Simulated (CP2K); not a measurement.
# CH5AsNSi (SMILES [H]/N=C/[SiH][AsH2]) at GFN2-xTB

We compute energy and forces of CH5AsNSi. 

The calculation is run with CP2K 2026.2.

2 further runs of the same task are left out: 2 set aside as unsound or not needed.

### 1 The molecule

CH5AsNSi: 9 atoms, total charge 0, spin state doublet. SMILES: `[H]/N=C/[SiH][AsH2]`. The shape comes from GFN2-xTB, which is rough for such elements, and wasn't checked as a minimum.

Bond lengths: N1–C2 1.277 Å, C2–Si3 1.867 Å, Si3–As4 2.318 Å, N1–H5 1.019 Å, C2–H6 1.094 Å, Si3–H7 1.476 Å, As4–H8 1.514 Å, As4–H9 1.496 Å. Angles: N1–C2–Si3 110.8°, C2–Si3–As4 97.3°, N1–C2–H6 123.2°, Si3–C2–H6 125.7°, C2–N1–H5 116.5°, C2–Si3–H7 110.9°, As4–Si3–H7 127.2°, Si3–As4–H8 94.5°, Si3–As4–H9 92.5°, H8–As4–H9 89.1°.

### 2 Energy and forces at GFN2-xTB

The input, molecule.xyz:

```xyz
9

N     -0.814010     1.011070    -0.847740
C      0.387850     1.208690    -0.465440
Si     1.014210    -0.240640     0.531190
As    -0.778850    -1.659490     0.148700
H     -1.265410     1.777870    -1.343980
H      0.924630     2.146990    -0.635370
H      2.437640    -0.502910     0.241070
H     -0.313380    -2.709360     1.136030
H     -1.592690    -1.032220     1.235550
```

The input, molecule.inp:

```
&FORCE_EVAL
  METHOD QUICKSTEP
  &DFT
    MULTIPLICITY 2
    UNRESTRICTED_KOHN_SHAM T
    &QS
      METHOD XTB
      EPS_DEFAULT 1.0E-10
      &XTB
        GFN_TYPE TBLITE
        &TBLITE
          METHOD GFN2
        &END TBLITE
        CHECK_ATOMIC_CHARGES F
      &END XTB
    &END QS
    &POISSON
      PERIODIC NONE
      POISSON_SOLVER ANALYTIC
    &END POISSON
    &SCF
      SCF_GUESS ATOMIC
      EPS_SCF 1.0E-07
      MAX_SCF 150
      ADDED_MOS 2
      &DIAGONALIZATION
        ALGORITHM STANDARD
      &END DIAGONALIZATION
      &MIXING
        METHOD DIRECT_P_MIXING
        ALPHA 0.4
      &END MIXING
      &SMEAR ON
        METHOD FERMI_DIRAC
        ELECTRONIC_TEMPERATURE [K] 300
      &END SMEAR
    &END SCF
    &PRINT
      &MOMENTS
        PERIODIC F
        REFERENCE COM
        MAX_MOMENT 1
      &END MOMENTS
      &MO ON
        ENERGIES T
        OCCUPATION_NUMBERS T
        NDIGITS 6
        &EACH
          QS_SCF 0
        &END EACH
        ADD_LAST NUMERIC
      &END MO
      &HIRSHFELD OFF
      &END HIRSHFELD
    &END PRINT
  &END DFT
  &SUBSYS
    &CELL
      ABC 16 16.9 14.6
      PERIODIC NONE
    &END CELL
    &TOPOLOGY
      COORD_FILE_NAME molecule.xyz
      COORD_FILE_FORMAT XYZ
      &CENTER_COORDINATES
      &END CENTER_COORDINATES
    &END TOPOLOGY
  &END SUBSYS
  &PRINT
    &FORCES ON
    &END FORCES
  &END PRINT
&END FORCE_EVAL
&GLOBAL
  PROJECT_NAME molecule
  RUN_TYPE ENERGY_FORCE
  PRINT_LEVEL MEDIUM
&END GLOBAL
```

Run with:

```
OMP_NUM_THREADS=1 cp2k.psmp -i molecule.inp -o molecule.out
```

Standard output:

```text
CP2K| version string:                                       CP2K version 2026.2
 CP2K| Input file name                                              molecule.inp

 GLOBAL| Basis set file name                                           BASIS_SET
 GLOBAL| Potential file name                                           POTENTIAL
 GLOBAL| Coordinate file name                                       molecule.xyz
 GLOBAL| Method name                                                        CP2K
 GLOBAL| Project name                                                   molecule
 GLOBAL| Run type                                                   ENERGY_FORCE
 GLOBAL| FFT library                                                       FFTW3
 GLOBAL| Diagonalization library                                       ScaLAPACK
 GLOBAL| Global print level                                               MEDIUM
 GLOBAL| Total number of message passing processes                             1
 GLOBAL| Number of threads for this process                                    1
 GLOBAL| CPU model name            Intel(R) Xeon(R) Platinum 8375C CPU @ 2.90GHz

 CELL| Volume [angstrom^3]:                                          3947.840000
 CELL| Vector a [angstrom]:      16.000     0.000     0.000   |a| =    16.000000
 CELL| Vector b [angstrom]:       0.000    16.900     0.000   |b| =    16.900000
 CELL| Vector c [angstrom]:       0.000     0.000    14.600   |c| =    14.600000
 CELL| Angle (b,c), alpha [degree]:                                    90.000000
 CELL| Angle (a,c), beta  [degree]:                                    90.000000
 CELL| Angle (a,b), gamma [degree]:                                    90.000000
 CELL| Numerically orthorhombic:                                             YES
 CELL| Periodicity                                                          NONE

 GENERATE|  Preliminary Number of Bonds generated:                             0
 GENERATE|  Achieved consistency in connectivity generation.

                  #####   #####        #     #   #     #       #
                 #     # #     #      #    ##### #     #   # #####  ####
                 #     # #           #       #   ###   #       #   #    #
                 #     #  #####     #        #   #  #  #   #   #   ######
                 #   # #       #   #         #   #   # #   #   #   #
                 #    #  #     #  #          #   #  #  # # #   #    #   #
                  #### #  #####  #           #   ###   ##  #   #     ###

                                   GFN2-xTB
                                 Version 0.0

 xTB| Parameter file                                             xTB1_parameters
 xTB| Basis expansion STO-NG                                                   6
 xTB| Basis expansion STO-NG for Hydrogen                                      4
 xTB| Repulsive pair potential accuracy                               0.1000E-09
 xTB| Repulsive enhancement factor                                      0.000000
 xTB| Halogen interaction potential                                            T
 xTB| Halogen interaction potential cutoff radius                         20.000
 xTB| Nonbonded interactions                                                   F
 xTB| vdW potential type:                                              DFTD3(BJ)
 xTB| D3 Dispersion: Parameter                                         dftd3.dat
 xTB| Huckel constants ks kp kd                        1.850     2.250     2.000
 xTB| Huckel constants ksp k2sh                                  2.080     2.850
 xTB| Mataga-Nishimoto exponent                                            2.000
 xTB| Repulsion potential exponent                                         1.500
 xTB| Coordination number scaling kcn(s) kcn(p) kc     0.006    -0.003    -0.005
 xTB| Electronegativity scaling                                           -0.007
 xTB| Halogen potential scaling kxr kx2                          1.300     0.440
 xTB| SCC mixer:                                                       AUTO
 xTB| tblite accuracy:                                                 1.000E+00
 xTB| tblite SCC mixer damping:                                            0.400
 xTB| tblite SCC mixer iterations:                                           250
 xTB| tblite SCC mixer memory:                                               250
 xTB| tblite SCC mixer solver:                                         GVD
 xTB| tblite SCC mixer omega0:                                         1.000E-02
 xTB| tblite SCC mixer min weight:                                     1.000E+00
 xTB| tblite SCC mixer max weight:                                     1.000E+05
 xTB| tblite SCC mixer weight factor:                                  1.000E-02

 ATOMIC KIND INFORMATION

  1. Atomic kind: N                                     Number of atoms:       1

     Orbital Basis Set                                                 N _STO-4G

       Number of orbital shell sets:                                           2
       Number of orbital shells:                                               2
       Number of primitive Cartesian functions:                                8
       Number of Cartesian basis functions:                                    4
       Number of spherical basis functions:                                    4
       Norm type:                                                              3

     AE Potential information for                                       Nitrogen
       Gaussian exponent of the core charge distribution:               3.555556
       Electronic configuration (s p d ...):                       2   3   0   0

[... 139 lines left out ...]
  Step     Update method      Time    Convergence         Total energy    Change
[... 32 lines left out ...]
  *** SCF run converged in    30 steps ***

  Core Hamiltonian energy:                                    -11.75147871009611
  Repulsive potential energy:                                   0.11281224082239
  Electrostatic energy:                                         0.02975951605898
  Self-consistent dispersion energy:                           -0.00659998300863
  Non-self consistent dispersion energy:                        0.00000415096028
  Correction for halogen bonding:                               0.00000000000000
  Electronic entropic energy:                                  -0.00000478077838
  Fermi energy:                                                -0.30022346487229

  Total energy:                                               -11.62016054142662
  Total energy (extrapolated to T->0):                        -11.62015815103743

 MULLIKEN POPULATION ANALYSIS

 # Atom  Element  Kind  Atomic population (alpha,beta)   Net charge  Spin moment
      1   N          1           2.716663     2.583948    -0.300611     0.132714
      2   C          2           2.028138     1.999199    -0.027337     0.028939
      3   Si         3           2.207187     1.424683     0.368130     0.782504
[... 5 lines of this table left out ...]
      9   H          5           0.514398     0.509535    -0.023933     0.004864
 # Total charge and spin        11.999727    11.000273    -0.000000

 TB_DIPOLE| Dipole type                                             non-periodic
 TB_DIPOLE| Ref. Point [Bohr]      13.80609597      15.05145211      14.02760625
 TB_DIPOLE| Moment [a.u.]           0.64315507       0.08036375       0.32840460
 TB_DIPOLE| Moment [Debye]          1.63473697       0.20426427       0.83472115
 TB_DIPOLE| Derivative [a.u.]       0.00000000       0.00000000       0.00000000

 MO| ALPHA EIGENVALUES AND OCCUPATION NUMBERS
 MO|
 MO|  Index      Eigenvalue [a.u.]        Eigenvalue [eV]             Occupation
 MO|      1              -0.713451             -19.413985               1.000000
 MO|      2              -0.618104             -16.819477               1.000000
 MO|      3              -0.569128             -15.486766               1.000000
[... 27 lines of this table left out ...]
 MO|     31               1.219392              33.181349               0.000000
 MO| Sum:                                                              11.999727
 MO| E(Fermi):           -0.300223 a.u.         -8.169496 eV

 MO| BETA EIGENVALUES AND OCCUPATION NUMBERS
 MO|
 MO|  Index      Eigenvalue [a.u.]        Eigenvalue [eV]             Occupation
 MO|      1              -0.698017             -18.994000               1.000000
 MO|      2              -0.613643             -16.698071               1.000000
 MO|      3              -0.566879             -15.425559               1.000000
[... 9 lines of this table left out ...]
 MO|     13              -0.239589              -6.519556               0.000000
 MO| Sum:                                                              11.000273
 MO| E(Fermi):           -0.300223 a.u.         -8.169496 eV

 ENERGY| Total FORCE_EVAL ( QS ) energy [hartree]            -11.620160541426619

 FORCES| Atomic forces [hartree/bohr]
 FORCES|   Atom     x               y               z               |f|
 FORCES|      1  2.35326116E-03  7.83533520E-04  7.34548823E-04   2.58675952E-03
 FORCES|      2 -2.80124891E-03  4.00675141E-04 -9.47752835E-04   2.98425392E-03
 FORCES|      3  4.64498584E-04 -1.09600989E-03 -2.34083073E-05   1.19060680E-03
[... 6 lines of this table left out ...]
 FORCES| Sum     1.05818132E-16  6.41170060E-17  1.73201297E-17
 FORCES| Total atomic force                                       1.24933800E-16

 MEMORY| Estimated peak process memory [MiB]                                 189

 -------------------------------------------------------------------------------
 ----                             MULTIGRID INFO                            ----
 -------------------------------------------------------------------------------
 total grid count     :          1722              cutoff [a.u.]            1.00

 -------------------------------------------------------------------------------
 -                                                                             -
 -                                T I M I N G                                  -
 -                                                                             -
 -------------------------------------------------------------------------------
 SUBROUTINE                       CALLS  ASD         SELF TIME        TOTAL TIME
                                MAXIMUM       AVERAGE  MAXIMUM  AVERAGE  MAXIMUM
 CP2K                                 1  1.0    0.004    0.004    0.124    0.124
 qs_forces                            1  2.0    0.000    0.000    0.115    0.115
 qs_energies                          1  3.0    0.000    0.000    0.111    0.111
 scf_env_do_scf                       1  4.0    0.000    0.000    0.106    0.106
 scf_env_do_scf_inner_loop           30  5.0    0.009    0.009    0.106    0.106
 qs_scf_new_mos                      30  6.0    0.000    0.000    0.079    0.079
 cp_dbcsr_plus_fm_fm_t               64  7.9    0.001    0.001    0.040    0.040
 calculate_dm_sparse                 62  7.0    0.000    0.000    0.039    0.039
 dbcsr_multiply_generic              64  8.9    0.002    0.002    0.029    0.029
 copy_dbcsr_to_fm                   120  7.5    0.001    0.001    0.018    0.018
 dbcsr_complete_redistribute        247  9.2    0.007    0.007    0.016    0.016
 make_m2s                           128  9.9    0.001    0.001    0.016    0.016
 eigensolver                         61  7.0    0.002    0.002    0.016    0.016
 rebuild_ks_matrix                   31  6.9    0.000    0.000    0.014    0.014
 qs_diis_b_step                      29  7.0    0.000    0.000    0.014    0.014
 -------------------------------------------------------------------------------

 -------------------------------------------------------------------------------
```

Wall time 1.1 s (1 thread of Intel Xeon Platinum 8375C at 2.90GHz (Ice Lake), shared host); peak memory 0.19 GiB.

### 3 Summary of results

At GFN2-xTB:

```
                                 quantity         value
                             total energy  -11.62016 Eh
dipole moment (from atomic charges alone)        1.85 D
       HOMO energy (highest over α and β)      -8.38 eV
        LUMO energy (lowest over α and β)      -7.96 eV
                 largest force on an atom    0.153 eV/Å
```

The dipole comes from point charges on the atoms alone, without atomic dipoles, so it is partial.
